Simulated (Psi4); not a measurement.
# [SiNH2F2]− (SMILES N[Si-](F)F): HF/STO-3G

What is the vertical singlet–triplet gap of [SiNH2F2]− at HF/STO-3G? 

The results are computed with Psi4 1.11.

## (1) The molecule

[SiNH2F2]− has 6 atoms, charge -1, and is taken as a singlet. SMILES: `N[Si-](F)F`. The coordinates come from a GFN2-xTB relaxation. This is one conformer, not always the lowest.

Bond lengths: N1–Si2 1.808 Å, Si2–F3 1.705 Å, Si2–F4 1.705 Å, N1–H5 1.013 Å, N1–H6 1.013 Å. Angles: N1–Si2–F3 95.8°, N1–Si2–F4 96.0°, F3–Si2–F4 94.3°, Si2–N1–H5 112.3°, Si2–N1–H6 112.4°, H5–N1–H6 107.5°.

## (2) A single-point energy at HF/STO-3G

Input file job.dat:

```
memory 1.6 GB

molecule {
  -1 1
  N
  Si 1 1.808485
  F 2 1.704635 1 95.75481
  F 2 1.705165 3 94.28056 1 -96.50418
  H 1 1.013358 2 112.29928 3 69.21773
  H 1 1.013303 5 107.46967 2 -124.06227
  symmetry c1
  no_reorient
  no_com
}

set {
  basis STO-3G
  puream true
  e_convergence 1e-09
  d_convergence 1e-08
  scf_type pk
}

e, wfn = energy('hf', return_wfn=True)
```

Run with:

```
$ psi4 -n 1 job.dat job.out
```

job.out:

```text
[...]
  Running in c1 symmetry.
[...]
  Nuclear repulsion =  169.429552836235985
[...]
  Multiplicity = 1
[...]
  Nalpha       = 21
  Nbeta        = 21
[...]
    Number of basis functions: 26
[...]
   @RHF iter   1:  -536.35245706558794   -2.19974e+00   1.18524e-02 DIIS/ADIIS
[...]
   @RHF iter  10:  -536.44791936530169   -3.41061e-13   3.59201e-09 DIIS
[...]
    Orbital Energies [Eh]
    ---------------------
    Doubly Occupied:
       1A    -67.573400     2A    -25.431780     3A    -25.430708
       4A    -14.944688     5A     -5.582779     6A     -3.602105
       7A     -3.601796     8A     -3.600249     9A     -1.098739
      10A     -1.073779    11A     -0.789702    12A     -0.315806
      13A     -0.314501    14A     -0.176928    15A     -0.140102
      16A     -0.135738    17A     -0.096850    18A     -0.081760
      19A     -0.073307    20A     -0.070838    21A      0.099973
[...]
  @RHF Final Energy:  -536.44791936530169
   => Energetics <=
    Nuclear Repulsion Energy =            169.4295528362359846
    One-Electron Energy =               -1103.6837769634871620
    Two-Electron Energy =                 397.8063047619494910
    Total Energy =                       -536.4479193653016864
[...]
 Multipole Moments:
 ------------------------------------------------------------------------------------
     Multipole            Electronic (a.u.)      Nuclear  (a.u.)        Total (a.u.)
 ------------------------------------------------------------------------------------
 L = 1.  Multiply by 2.5417464519 to convert [e a0] to [Debye]
 Dipole X            :          1.8879320           -2.2578741           -0.3699421
 Dipole Y            :         -1.7065463            2.0166990            0.3101527
 Dipole Z            :          4.4839926           -4.4353541            0.0486385
 Magnitude           :                                                    0.4851984
[...]
```

Wall time 1.1 s (1 thread of Intel Xeon 6975P-C (Granite Rapids), shared host); peak memory 0.18 GiB.

## (3) The triplet: energy and gradient at UHF/STO-3G

Input file calc.py:

```python
import psi4

psi4.set_memory('1600 MB')
psi4.set_num_threads(1)
psi4.core.set_output_file('run.log', False)

molecule = psi4.geometry("""
-1 3
N
Si 1 1.808485
F 2 1.704635 1 95.75481
F 2 1.705165 3 94.28056 1 -96.50418
H 1 1.013358 2 112.29928 3 69.21773
H 1 1.013303 5 107.46967 2 -124.06227
symmetry c1
""")

psi4.set_options({
    'basis': 'STO-3G',
    'reference': 'uhf',
    'puream': True,
    'e_convergence': 1e-09,
    'd_convergence': 1e-08,
    'scf_type': 'pk',
    'maxiter': 200,
})

e = psi4.gradient('scf', molecule=molecule)
print('gradient / Eh bohr^-1')
print(e.np.round(6))
for k, v in sorted(psi4.core.scalar_variables().items()):
    print(f'{k:45s} {v:18.10f}')
```

Run with:

```
$ python calc.py
```

run.log:

```text
[...]
  Running in c1 symmetry.
[...]
  Nuclear repulsion =  169.429552836235985
[...]
  Multiplicity = 3
[...]
  Nalpha       = 22
  Nbeta        = 20
[...]
    Number of basis functions: 26
[...]
   @UHF iter   1:  -536.06104888313916   -1.90833e+00   1.15832e-02 DIIS/ADIIS
[...]
   @UHF iter  19:  -536.17151231277069   -9.09495e-13   5.28787e-09 DIIS
[...]
   @S^2 Observed:                2.015478950E+00
[...]
    Orbital Energies [Eh]
    ---------------------
    Alpha Occupied:
       1A    -67.522919     2A    -25.400423     3A    -25.398227
       4A    -14.957769     5A     -5.547876     6A     -3.583144
       7A     -3.573962     8A     -3.563337     9A     -1.093565
      10A     -1.071851    11A     -0.789274    12A     -0.332844
      13A     -0.313571    14A     -0.182322    15A     -0.178197
      16A     -0.139701    17A     -0.087046    18A     -0.078239
      19A     -0.069735    20A     -0.054371    21A      0.022573
      22A      0.374050
    Alpha Virtual:
      23A      0.773962    24A      0.869640    25A      1.004109
[...]
  @UHF Final Energy:  -536.17151231277069
   => Energetics <=
    Nuclear Repulsion Energy =            169.4295528362359846
    One-Electron Energy =               -1104.5017642727377734
    Two-Electron Energy =                 398.9006991237311013
    Total Energy =                       -536.1715123127706875
  UHF NO Occupations:
  HONO-2 :   20  A 1.9925818
  HONO-1 :   21  A 1.0000000
[...]
 Multipole Moments:
 ------------------------------------------------------------------------------------
     Multipole            Electronic (a.u.)      Nuclear  (a.u.)        Total (a.u.)
 ------------------------------------------------------------------------------------
 L = 1.  Multiply by 2.5417464519 to convert [e a0] to [Debye]
 Dipole X            :          1.5794629           -2.2578741           -0.6784111
 Dipole Y            :         -1.4174817            2.0166990            0.5992172
 Dipole Z            :          4.7739534           -4.4353541            0.3385993
 Magnitude           :                                                    0.9664122
[...]
  -Total Gradient:
     Atom            X                  Y                   Z
    ------   -----------------  -----------------  -----------------
       1       -0.007725552059     0.009917686078    -0.034020997653
       2        0.078444869822    -0.088666583964     0.039416494889
       3       -0.040911435805     0.062873967592    -0.021545116572
       4       -0.055055265290     0.036283201611    -0.025328725706
       5        0.019083318372    -0.002744879781     0.021521464473
       6        0.006164064958    -0.017663391535     0.019956880570
[...]
```

On the terminal:

```text
gradient / Eh bohr^-1
[[-0.007726  0.009918 -0.034021]
 [ 0.078445 -0.088667  0.039416]
 [-0.040911  0.062874 -0.021545]
 [-0.055055  0.036283 -0.025329]
 [ 0.019083 -0.002745  0.021521]
 [ 0.006164 -0.017663  0.019957]]
CURRENT ENERGY                                   -536.1715123128
CURRENT REFERENCE ENERGY                         -536.1715123128
DD SOLVATION ENERGY                                 0.0000000000
HF KINETIC ENERGY                                 533.7156063738
HF POTENTIAL ENERGY                             -1069.8871186865
HF TOTAL ENERGY                                  -536.1715123128
HF VIRIAL RATIO                                     2.0046015254
NUCLEAR REPULSION ENERGY                          169.4295528362
ONE-ELECTRON ENERGY                             -1104.5017642727
PCM POLARIZATION ENERGY                             0.0000000000
PE ENERGY                                           0.0000000000
SCF ITERATION ENERGY                             -536.1715123128
SCF ITERATIONS                                     19.0000000000
SCF TOTAL ENERGY                                 -536.1715123128
TWO-ELECTRON ENERGY                               398.9006991237
```

It took 1.2 s on 1 thread of Intel Xeon 6975P-C (Granite Rapids), shared host; peak memory 0.18 GiB.

## (4) Results

Level: HF/STO-3G.

| quantity | value |
| --- | --- |
| singlet: total energy | -536.44792 Eh |
| singlet: HOMO energy | 2.72 eV |
| singlet: LUMO energy | 20.94 eV |
| singlet: HOMO–LUMO gap (to an unbound level, set by the basis) | 18.22 eV |
| triplet: total energy | -536.17151 Eh |
| triplet: HOMO energy (highest over α and β) | 10.18 eV |
| triplet: LUMO energy (lowest over α and β) | 13.56 eV |
| triplet: ⟨S²⟩ | 2.015 |
| triplet: largest force on an atom | 6.416 eV/Å |
| vertical energy of the triplet above the singlet | 7.521 eV |

**Reading.** At this shape the triplet lies 7.52 eV (726 kJ/mol) above the singlet. For an anion a state so high probably lies above electron detachment. In a minimal basis such a difference can be off by several eV, whatever the method. The HOMO (singlet) lies at positive energy, 2.72 eV: the electron is unbound at this level or held by a compact basis; values depend on the basis. The HOMO (triplet) lies at positive energy, 10.18 eV: the electron is unbound at this level or held by a compact basis; values depend on the basis.
